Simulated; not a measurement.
# CO2 (CO2-III): the structure under pressure

The task, for CO2 (CO2-III): follow the structure under pressure.

Program: an electronic-structure code. Level of theory: DFT PBE, scalar-relativistic, plane waves, PAW. These are calculated values, not measurements.

### Step 1. The system as given

The structure is orthorhombic, space group Cmce (No. 64). The conventional cell has a = 4.330 Å, b = 4.660 Å, c = 5.960 Å, α = 90.00°, β = 90.00°, γ = 90.00°. Around C (site symmetry 2/m) lie 2 O at 1.21 Å. O (site symmetry m) has 1 C at 1.21 Å as nearest neighbours.

As a file:

```xyz
6
Lattice="2.1650 -2.3300 0.0000 2.1650 2.3300 0.0000 0.0000 0.0000 5.9600" Properties=species:S:1:pos:R:3 pbc="T T T"
C     0.0000    0.0000    0.0000
C     2.1650    0.0000    2.9800
O     2.1650   -1.3281    0.6854
O     2.1650    1.3281    5.2746
O     2.1650   -1.0019    3.6654
O     2.1650    1.0019    2.2946
```

### Step 2. Cell and atoms relaxed at 10 GPa

input.yaml

```yaml
crystal:
  lattice:
    - [2.165, -2.33, 0.0]
    - [2.165, 2.33, 0.0]
    - [0.0, 0.0, 5.96]
  atoms:
    - { symbol: C, position: [0.0, 0.0, 0.0] }
    - { symbol: C, position: [0.5, 0.5, 0.5] }
    - { symbol: O, position: [0.785, 0.215, 0.115] }
    - { symbol: O, position: [0.215, 0.785, 0.885] }
    - { symbol: O, position: [0.715, 0.285, 0.615] }
    - { symbol: O, position: [0.285, 0.715, 0.385] }
scf:
  occupations: { method: fixed }
output:
  forces: true
  stress: true
  eigenvalues: true
  write_density: true
  write_potential: true
  elf: true
  volumetric_format: npy
hamiltonian:
  xc: pbe
basis:
  ecutwfc: 600
kpoints:
  mp_grid: { grid: [6, 6, 5] }
relax:
  f_tol: 0.003
  max_steps: 60
  cell: { stress_tol: 0.03, p_target: 10 }
```

Launch:

```bash
$ dft run input.yaml --threads 3 --pin off --max-ram 8192MiB --backend cpu --events-out ev --progress --plain --runs-dir out
```

The log of the run:

```text
Warning: RAYON_NUM_THREADS=3 ignored (pool sized by the plan → 3); use --threads N
Engine: dft, aarch64-unknown-linux-gnu
Pseudopotentials: kind: paw
Pseudopotential: C, paw, valence charge 4, recommended cutoff 420 eV (normal), C.paw
Pseudopotential: O, paw, valence charge 6, recommended cutoff 420 eV (normal), O.paw
Functional definition: PBE
  parameter kappa = 0.804
  parameter beta = 0.06672455060314922
  exchange = pbe_x(kappa = kappa, mu = beta*pi^2/3)
  correlation = pbe_c(beta = beta)
Crystal: 6 atoms, lattice volume = 60.130 Å³
Basis set: ecut = 600 eV, 2011 PW (Γ), exchange–correlation on 54×54×96 points (8 copies of the dense FFT grid, shifted against one another)
Bands: 22, of which v1, the nominal top of the filled ones, is band 16 counted from 1 (15 counted from 0)
Symmetry: 8 space group operations
Space group: Cmce (ITA 64), of the structure as read, at distance tolerance 3.9e-5 Å
k-points: 39 of 180
Non-local potential: C, projectors of the file, l = 0: 2, l = 1: 2, l = 2: 1
Non-local potential: O, projectors of the file, l = 0: 2, l = 1: 2, l = 2: 1
PAW form: soft (Blöchl's): semilocal exchange-correlation on the pseudo side does not see the compensation charge
PAW one-centre angular grid: C, 110 points (default); XC on 64 Gauss nodes
PAW one-centre angular grid: O, 110 points (default); XC on 64 Gauss nodes
Initial density: superposition of atomic densities (neutral atoms: chi_scale 0, normalization atom), corrected by the library's trained network
Initial wavefunctions: pseudopotential atomic-orbital guess
Functional: x = pbe(κ = 0.804, μ = 0.2195149727645171), c = pbe(β = 0.06672455060314922)
SCF iter   1: F=—  HF=-2768.156549 eV  |F-HF|=—  |Δ(HF+E_count)|=         —  Δρ=7.63e-3  dr2=1.88e-2  ethr=1.77e-3  ⟨swp⟩=4.1  Hψ=3530  notcnv=0  defer=101
preconditioner: auto → none  [insulator: Δε(μ)=4.646 eV  Ē_g=15.462 eV  n_scr=16 (ndim 8)  ℏωp=27.1 eV  f_vac=0.000  ε∞_Penn≈4.1]
SCF iter   2: F=—  HF=-2768.154480 eV  |F-HF|=—  |Δ(HF+E_count)|=   2.07e-3  Δρ=3.90e-3  dr2=6.17e-3  ethr=5.87e-5  ⟨swp⟩=2.0  Hψ=1794  notcnv=0  defer=155
SCF iter   3: F=—  HF=-2768.153707 eV  |F-HF|=—  |Δ(HF+E_count)|=   7.73e-4  Δρ=1.90e-3  dr2=7.81e-4  ethr=1.93e-5  ⟨swp⟩=2.0  Hψ=1457  notcnv=0  defer=156
SCF iter   4: F=—  HF=-2768.153925 eV  |F-HF|=—  |Δ(HF+E_count)|=   2.18e-4  Δρ=6.97e-4  dr2=8.76e-5  ethr=2.44e-6  ⟨swp⟩=2.9  Hψ=1330  notcnv=0  defer=152
SCF iter   5: F=—  HF=-2768.153917 eV  |F-HF|=—  |Δ(HF+E_count)|=   7.55e-6  Δρ=1.13e-4  dr2=2.07e-6  ethr=2.74e-7  ⟨swp⟩=2.9  Hψ=1489  notcnv=0  defer=63
SCF iter   6: F=-2768.153921 eV  HF=-2768.153921 eV  |F-HF|=1.70e-8  |Δ(HF+E_count)|=   3.27e-6  Δρ=1.42e-5  dr2=5.22e-8  ethr=3.13e-10  ⟨swp⟩=12.7  Hψ=7169  notcnv=0
SCF 1 converged in 6 iterations: F = -2768.153921 eV  dr2 = 5.22e-8
relax step   1: F+E_penalty+E_count = -2768.15392069 eV  Δ(F+E_penalty+E_count) = +0.000e0 eV  max|allowed force component| = 3.956e0 eV/Å  Δτ_max = 0.0000 Å  P = -4.026 GPa  Ω = 60.130 Å³  (6 SCF iters, dr2 threshold 1.00e-7 eV, accepted)
Crystal: 6 atoms, lattice volume = 63.527 Å³
Basis set: ecut = 600 eV, 2137 PW (Γ), exchange–correlation on 54×54×96 points (8 copies of the dense FFT grid, shifted against one another)
Initial density: handed on by an earlier stage of this run
Initial wavefunctions: those handed on with the density
iter 1 solved again at ethr=2.83e-4 eV; its pass at ethr=3.10e-3 eV (dr2=9.04e-2 eV) is discarded
SCF iter   1: F=—  HF=-2769.045665 eV  |F-HF|=—  |Δ(HF+E_count)|=         —  Δρ=1.79e-2  dr2=9.17e-2  ethr=2.83e-4  ⟨swp⟩=1.6  Hψ=4553  notcnv=0  defer=76
preconditioner: auto → none  [insulator: Δε(μ)=5.941 eV  Ē_g=16.264 eV  n_scr=16 (ndim 8)  ℏωp=26.4 eV  f_vac=0.020  ε∞_Penn≈3.6]
SCF iter   2: F=—  HF=-2769.018780 eV  |F-HF|=—  |Δ(HF+E_count)|=   2.69e-2  Δρ=6.57e-3  dr2=7.21e-3  ethr=2.83e-4  ⟨swp⟩=2.0  Hψ=1345  notcnv=0  defer=147
SCF iter   3: F=—  HF=-2769.020039 eV  |F-HF|=—  |Δ(HF+E_count)|=   1.26e-3  Δρ=1.80e-3  dr2=4.38e-4  ethr=2.25e-5  ⟨swp⟩=2.9  Hψ=1491  notcnv=0  defer=156
SCF iter   4: F=—  HF=-2769.020282 eV  |F-HF|=—  |Δ(HF+E_count)|=   2.43e-4  Δρ=4.74e-4  dr2=1.16e-4  ethr=1.37e-6  ⟨swp⟩=2.2  Hψ=1382  notcnv=0  defer=156
SCF iter   5: F=—  HF=-2769.020255 eV  |F-HF|=—  |Δ(HF+E_count)|=   2.67e-5  Δρ=1.12e-4  dr2=3.48e-6  ethr=3.61e-7  ⟨swp⟩=2.0  Hψ=1381  notcnv=0  defer=154
SCF iter   6: F=-2769.020256 eV  HF=-2769.020256 eV  |F-HF|=8.22e-8  |Δ(HF+E_count)|=   5.81e-7  Δρ=2.74e-5  dr2=1.32e-7  ethr=1.87e-9  ⟨swp⟩=14.2  Hψ=7035  notcnv=0
SCF 2 converged in 6 iterations: F = -2769.020256 eV  dr2 = 1.32e-7
relax step   2: F+E_penalty+E_count = -2769.02025598 eV  Δ(F+E_penalty+E_count) = -8.663e-1 eV  max|allowed force component| = 8.229e-1 eV/Å  Δτ_max = 0.0637 Å  P = +6.793 GPa  Ω = 63.527 Å³  energy of the carried Pulay correction = -8.364e-4 eV  (6 SCF iters, dr2 threshold 6.00e-7 eV, accepted)
Crystal: 6 atoms, lattice volume = 63.968 Å³
Basis set: ecut = 600 eV, 2149 PW (Γ), exchange–correlation on 54×54×96 points (8 copies of the dense FFT grid, shifted against one another)
iter 1 solved again at ethr=2.98e-5 eV; its pass at ethr=3.10e-3 eV (dr2=9.55e-3 eV) is discarded
SCF iter   1: F=—  HF=-2769.096132 eV  |F-HF|=—  |Δ(HF+E_count)|=         —  Δρ=5.79e-3  dr2=9.47e-3  ethr=2.98e-5  ⟨swp⟩=1.9  Hψ=4611  notcnv=0  defer=125
preconditioner: auto → none  [insulator: Δε(μ)=6.230 eV  Ē_g=16.518 eV  n_scr=16 (ndim 8)  ℏωp=26.3 eV  f_vac=0.012  ε∞_Penn≈3.5]
SCF iter   2: F=—  HF=-2769.093414 eV  |F-HF|=—  |Δ(HF+E_count)|=   2.72e-3  Δρ=2.28e-3  dr2=1.11e-3  ethr=2.96e-5  ⟨swp⟩=2.0  Hψ=1483  notcnv=0  defer=155
SCF iter   3: F=—  HF=-2769.093435 eV  |F-HF|=—  |Δ(HF+E_count)|=   2.14e-5  Δρ=1.05e-3  dr2=4.05e-4  ethr=3.47e-6  ⟨swp⟩=2.0  Hψ=1499  notcnv=0  defer=156
SCF iter   4: F=—  HF=-2769.093308 eV  |F-HF|=—  |Δ(HF+E_count)|=   1.27e-4  Δρ=3.29e-4  dr2=2.35e-5  ethr=1.26e-6  ⟨swp⟩=2.0  Hψ=1480  notcnv=0  defer=142
SCF iter   5: F=-2769.093315 eV  HF=-2769.093314 eV  |F-HF|=6.00e-7  |Δ(HF+E_count)|=   6.19e-6  Δρ=4.72e-5  dr2=4.11e-7  ethr=1.87e-9  ⟨swp⟩=12.8  Hψ=7621  notcnv=0
SCF 3 converged in 5 iterations: F = -2769.093315 eV  dr2 = 4.11e-7
relax step   3: F+E_penalty+E_count = -2769.09331507 eV  Δ(F+E_penalty+E_count) = -7.306e-2 eV  max|allowed force component| = 2.030e-1 eV/Å  Δτ_max = 0.0157 Å  P = +11.023 GPa  Ω = 63.968 Å³  energy of the carried Pulay correction = -9.396e-4 eV  (5 SCF iters, dr2 threshold 6.00e-7 eV, accepted)
[... 10 lines left out ...]
relax step   4: F+E_penalty+E_count = -2769.10222742 eV  Δ(F+E_penalty+E_count) = -8.912e-3 eV  max|allowed force component| = 1.787e-1 eV/Å  Δτ_max = 0.0179 Å  P = +10.852 GPa  Ω = 63.883 Å³  energy of the carried Pulay correction = -9.199e-4 eV  (5 SCF iters, dr2 threshold 6.00e-7 eV, accepted)
[... 10 lines left out ...]
relax step   5: F+E_penalty+E_count = -2769.11411785 eV  Δ(F+E_penalty+E_count) = -1.189e-2 eV  max|allowed force component| = 5.497e-2 eV/Å  Δτ_max = 0.0166 Å  P = +10.179 GPa  Ω = 64.017 Å³  energy of the carried Pulay correction = -9.510e-4 eV  (5 SCF iters, dr2 threshold 6.00e-7 eV, accepted)
[... 9 lines left out ...]
relax step   6: F+E_penalty+E_count = -2769.11541777 eV  Δ(F+E_penalty+E_count) = -1.300e-3 eV  max|allowed force component| = 1.093e-2 eV/Å  Δτ_max = 0.0062 Å  P = +9.983 GPa  Ω = 64.032 Å³  energy of the carried Pulay correction = -9.545e-4 eV  (5 SCF iters, dr2 threshold 3.71e-7 eV, accepted)
[... 9 lines left out ...]
relax step   7: F+E_penalty+E_count = -2769.11040475 eV  Δ(F+E_penalty+E_count) = +5.013e-3 eV  max|allowed force component| = 1.431e-3 eV/Å  Δτ_max = 0.0029 Å  P = +10.015 GPa  Ω = 63.950 Å³  energy of the carried Pulay correction = -9.355e-4 eV  (5 SCF iters, dr2 threshold 3.36e-8 eV, accepted)
Basis set: ecut = 600 eV, 2149 PW (Γ), exchange–correlation on 54×54×100 points (8 copies of the dense FFT grid, shifted against one another)
Initial wavefunctions: pseudopotential atomic-orbital guess (no wavefunctions were taken with the density)
iter 1 solved again at ethr=5.46e-8 eV; its pass at ethr=3.10e-3 eV (dr2=1.75e-5 eV) is discarded
SCF iter   1: F=—  HF=-2769.111664 eV  |F-HF|=—  |Δ(HF+E_count)|=         —  Δρ=2.47e-4  dr2=2.53e-6  ethr=5.46e-8  ⟨swp⟩=4.1  Hψ=6138  notcnv=0  defer=143
preconditioner: auto → none  [insulator: Δε(μ)=6.261 eV  Ē_g=16.454 eV  n_scr=16 (ndim 8)  ℏωp=26.3 eV  f_vac=0.009  ε∞_Penn≈3.5]
SCF iter   2: F=—  HF=-2769.111809 eV  |F-HF|=—  |Δ(HF+E_count)|=   1.45e-4  Δρ=1.24e-4  dr2=6.42e-7  ethr=7.89e-9  ⟨swp⟩=2.6  Hψ=1446  notcnv=0  defer=84
SCF iter   3: F=—  HF=-2769.111870 eV  |F-HF|=—  |Δ(HF+E_count)|=   6.08e-5  Δρ=1.54e-5  dr2=1.22e-7  ethr=2.00e-9  ⟨swp⟩=2.0  Hψ=1422  notcnv=0  defer=86
SCF iter   4: F=—  HF=-2769.111870 eV  |F-HF|=—  |Δ(HF+E_count)|=   1.23e-8  Δρ=3.11e-6  dr2=1.23e-9  ethr=3.82e-10  ⟨swp⟩=2.8  Hψ=1723  notcnv=0  defer=86
SCF iter   5: F=-2769.111870 eV  HF=-2769.111870 eV  |F-HF|=1.16e-10  |Δ(HF+E_count)|=   3.47e-9  Δρ=3.09e-7  dr2=1.85e-11  ethr=1.00e-12  ⟨swp⟩=11.2  Hψ=5989  notcnv=0
SCF 8 converged in 5 iterations: F = -2769.111870 eV  dr2 = 1.85e-11
relax step   8: F+E_penalty+E_count = -2769.11187022 eV  Δ(F+E_penalty+E_count) = -1.465e-3 eV  max|allowed force component| = 2.816e-4 eV/Å  Δτ_max = 0.0000 Å  P = +10.014 GPa  Ω = 63.950 Å³  stress off target by 2.57e-2 GPa  SCF on the basis re-selected at this cell (its energy is not comparable with the rows above)  (5 SCF iters)
basis re-selected at this cell: Δ(F+E_penalty+E_count) = -1.465e-3 eV, ΔP = -0.000 GPa vs the last step (what re-selecting the basis moved, of the pressure what is left beyond the Pulay correction that the steps carried, after the strain that the cell walked since its last selection, with what the two solves' SCF thresholds leave and, on support functions, any second-order correction that the steps lacked; it is no measure of the basis error at this ecutwfc). The dense FFT grid was sized anew with the basis: this SCF ran on 27×27×50 points, the steps before it on 27×27×48, so part of this shift can come from that change (see relax.cell in the input reference). This SCF's stress stands 2.57e-2 GPa from its target on what of the cell is left free (relax.cell.stress_tol is 3.00e-2 GPa) and its largest allowed force component is 2.82e-4 eV/Å (relax.f_tol is 3.00e-3 eV/Å): within both
SCF converged after 5 iterations
Free energy (F): -2769.111870 eV
Harris-Foulkes:  -2769.111870 eV  (|F-HF|=1.16e-10)
Internal energy: -2769.111870 eV  (E = F + TS)
E sigma→0 (E₀):  -2769.111870 eV
Fermi energy:    1.030788 eV
--- Per-component energies (eV) ---
  E_band       = -216.310204
  E_kinetic    = 875.722971
  E_local      = -1977.816422  (includes V_loc(G=0)·N_el)
  E_nonlocal   = 251.369051
  E_hartree    = 639.558401
  E_xc         = -384.433101
  E_vxc        = -486.114777  (∫ρ·V_xc dr)
  E_paw        = -832.624262  (= ΣΔE_a)
  E_vpaw       = -158.590374  (= ΣTr[D̂ρ^β])
  E_aug_tail   = 0.002457  (compensation charges beyond the density's cutoff)
  E_ewald      = -1340.890964
  E_smearing   = -0.000000  (= −TS)
  E_closure    = -0.000000  (closes the sum)
  Σ components = -2769.111870   (vs F -2769.111870, Δ=0.00e0)
--- Forces (eV/Å), atoms counted from 1 ---
  atom   1  C     -0.00000000     0.00000000    -0.00000000
  atom   2  C     -0.00000000     0.00000000     0.00000000
  atom   3  O     -0.00000000    -0.00028157    -0.00001029
  atom   4  O      0.00000000     0.00028157     0.00001029
  atom   5  O      0.00000000     0.00028157    -0.00001029
  atom   6  O     -0.00000000    -0.00028157     0.00001029
  max |Σ_I F_I| component: 6.94e-18 eV/Å
--- Stress (GPa, compression-positive) ---
       10.022075       0.000000       0.000000
        0.000000       9.995638      -0.000000
        0.000000      -0.000000      10.025658
  P = ⅓ Tr σ = 10.0145 GPa (100.145 kbar)
--- Band table (eV; the first three rows and the last of 39) ---
  k-point 0: bands = ["-20.4171", "-20.0018", "-18.9517", "-18.7386", "-5.0583", "-4.6606", "-4.6131", "-3.4478", "-2.4604", "-2.4041", "-2.3579", "-2.2811", "-0.5496", "-0.5438", "0.0566", "0.0892", "7.2921", "7.9868", "8.1076", "8.3214", "9.8265", "11.2178"]
  k-point 1: bands = ["-20.3840", "-20.0510", "-18.9219", "-18.7524", "-5.1039", "-4.7580", "-4.3930", "-3.3980", "-2.5029", "-2.4510", "-2.4463", "-2.3021", "-0.4832", "-0.4829", "0.0194", "0.0277", "7.3860", "8.0587", "8.2162", "8.4466", "9.6485", "10.7876"]
  k-point 2: bands = ["-20.2924", "-20.1669", "-18.8566", "-18.7936", "-5.0836", "-4.9458", "-3.9396", "-3.5017", "-2.6624", "-2.5718", "-2.4069", "-2.3523", "-0.3254", "-0.3118", "-0.1312", "-0.1131", "7.6344", "7.9500", "8.5083", "9.1016", "9.1515", "9.9239"]
  k-point 38: bands = ["-19.7417", "-19.6819", "-19.0150", "-19.0081", "-5.5024", "-5.3185", "-4.7518", "-4.5014", "-3.6243", "-3.6113", "-3.1996", "-3.0679", "-0.3477", "-0.0069", "0.2926", "0.6583", "9.0145", "9.5874", "10.0281", "10.0752", "12.2949", "13.0184"]
--- Relaxed structure (7 steps of the walk, 7 accepted, 1 SCFs on fresh bases) ---
  F+E_penalty+E_count = -2769.11187022 eV   max|allowed force component| = 2.816e-4 eV/Å   (the final SCF, on the basis selected at the relaxed cell)
  cell:  # Å, volume = 63.9502 Å³
    - [2.398531821284916, -2.1906621954323935, 5.012935354145631e-18]
    - [2.398531821284916, 2.1906621954323935, -5.012935354145628e-18]
    - [4.6878823338121626e-33, -1.2822787429488386e-17, 6.085422929098157]
  atoms:
    - { symbol: C, position: [1.551076069364098e-19, -1.5510760693640976e-19, -2.4255082158512502e-20] }
    - { symbol: C, position: [0.5, 0.5, 0.5] }
    - { symbol: O, position: [0.7872652821391353, 0.21273471786086473, 0.1145553770514292] }
    - { symbol: O, position: [0.21273471786086473, 0.7872652821391353, 0.8854446229485708] }
    - { symbol: O, position: [0.7127347178608647, 0.28726528213913527, 0.6145553770514292] }
    - { symbol: O, position: [0.2872652821391352, 0.7127347178608647, 0.38544462294857074] }
```

Run time: 17 s. Hardware: 3 threads of Arm Neoverse V1, shared host; peak memory 0.41 GiB.

The steps of the relaxation:

```csv
step,E - E(step 1) (eV/cell),largest force component (eV/Å),pressure (GPa),volume (Å³)
1,0.0000,3.9558,-4.03,60.13
2,-0.8663,0.8229,6.79,63.53
3,-0.9394,0.2030,11.02,63.97
4,-0.9483,0.1787,10.85,63.88
5,-0.9602,0.0550,10.18,64.02
6,-0.9615,0.0109,9.98,64.03
7,-0.9565,0.0014,10.01,63.95
8,-0.9579,0.0003,10.01,63.95
```

Step 1 is the start. Step 8 repeats the geometry before it on a plane-wave basis chosen anew for that cell, so its energy need not be comparable with the rows above.

Lengths and angles in the start's conventional setting:

«Before» is this run's own start.

|  | before | after | change |
| --- | --- | --- | --- |
| a (Å) | 4.330 | 4.797 | +10.8 % |
| b (Å) | 4.660 | 4.381 | -6.0 % |
| c (Å) | 5.960 | 6.085 | +2.1 % |
| volume (Å³/atom) | 10.02 | 10.66 | +6.4 % |
| shortest distance (Å) | 1.214 | 1.164 | -4.1 % |
| space group (0.01 Å) | Cmce | Cmce | same |

Forces and stress were held to the start's 8 operations: a distortion of lower symmetry was not tested.

The maps below are laid out on this run's own conventional cell (a, b, c = 4.797, 4.381, 6.085 Å).

Density in a lattice plane of the grid's cell (edges 4.38 and 6.09 Å, at 0.000 of the third edge), which holds C and O.

Ten even steps from '0' (0.04 e/Å³) to '9' (7.35 e/Å³):
```
211000000000146543
110000000001379853
000000000000369741
000000000000123310
000000000000000000
000123310000000000
000369741000000000
001379853110000000
000146543211000000
000011222222211000
000000011234564100
000000001135897310
000000000014796300
000000000001332100
000000000000000000
001332100000000000
014796300000000000
135897310000000001
234564100000000011
222211000000011222
```
Columns run along the first of these edges and rows up along the second, over one cell in 18 and 20 even steps from the bottom left corner. Atoms in the plane (fractional): C at (0.00, 0.00), C at (0.50, 0.50), O at (0.21, 0.11), O at (0.79, 0.89), O at (0.29, 0.61), O at (0.71, 0.39).

ELF in the same plane.

Ten even steps from '0' (0.01) to '9' (0.87):
```
336765310048997787
865421000169983479
742000000059996688
410023320016999997
001589974001589974
016999997410023320
059996688742000000
069983479865421000
048997787336765310
015888982028988851
001356763378779984
000012456897438996
000000024788669995
002332001479999961
047998510047998510
479999961002332001
788669995000000024
897438996100012456
378779984001356763
028988851015888982
```
Columns run along the first of these edges and rows up along the second, over one cell in 18 and 20 even steps from the bottom left corner. Atoms in the plane (fractional): C at (0.00, 0.00), C at (0.50, 0.50), O at (0.21, 0.11), O at (0.79, 0.89), O at (0.29, 0.61), O at (0.71, 0.39).

Both are smooth fields of the valence electrons: close to the nuclei they are not physical.

The highest ELF values outside the cores: 0.88 beside O, off the lines to its neighbours, 0.6 Å from O; 0.82 between the atoms, 0.6 Å from C.

(Continued in part 2 of 4.)
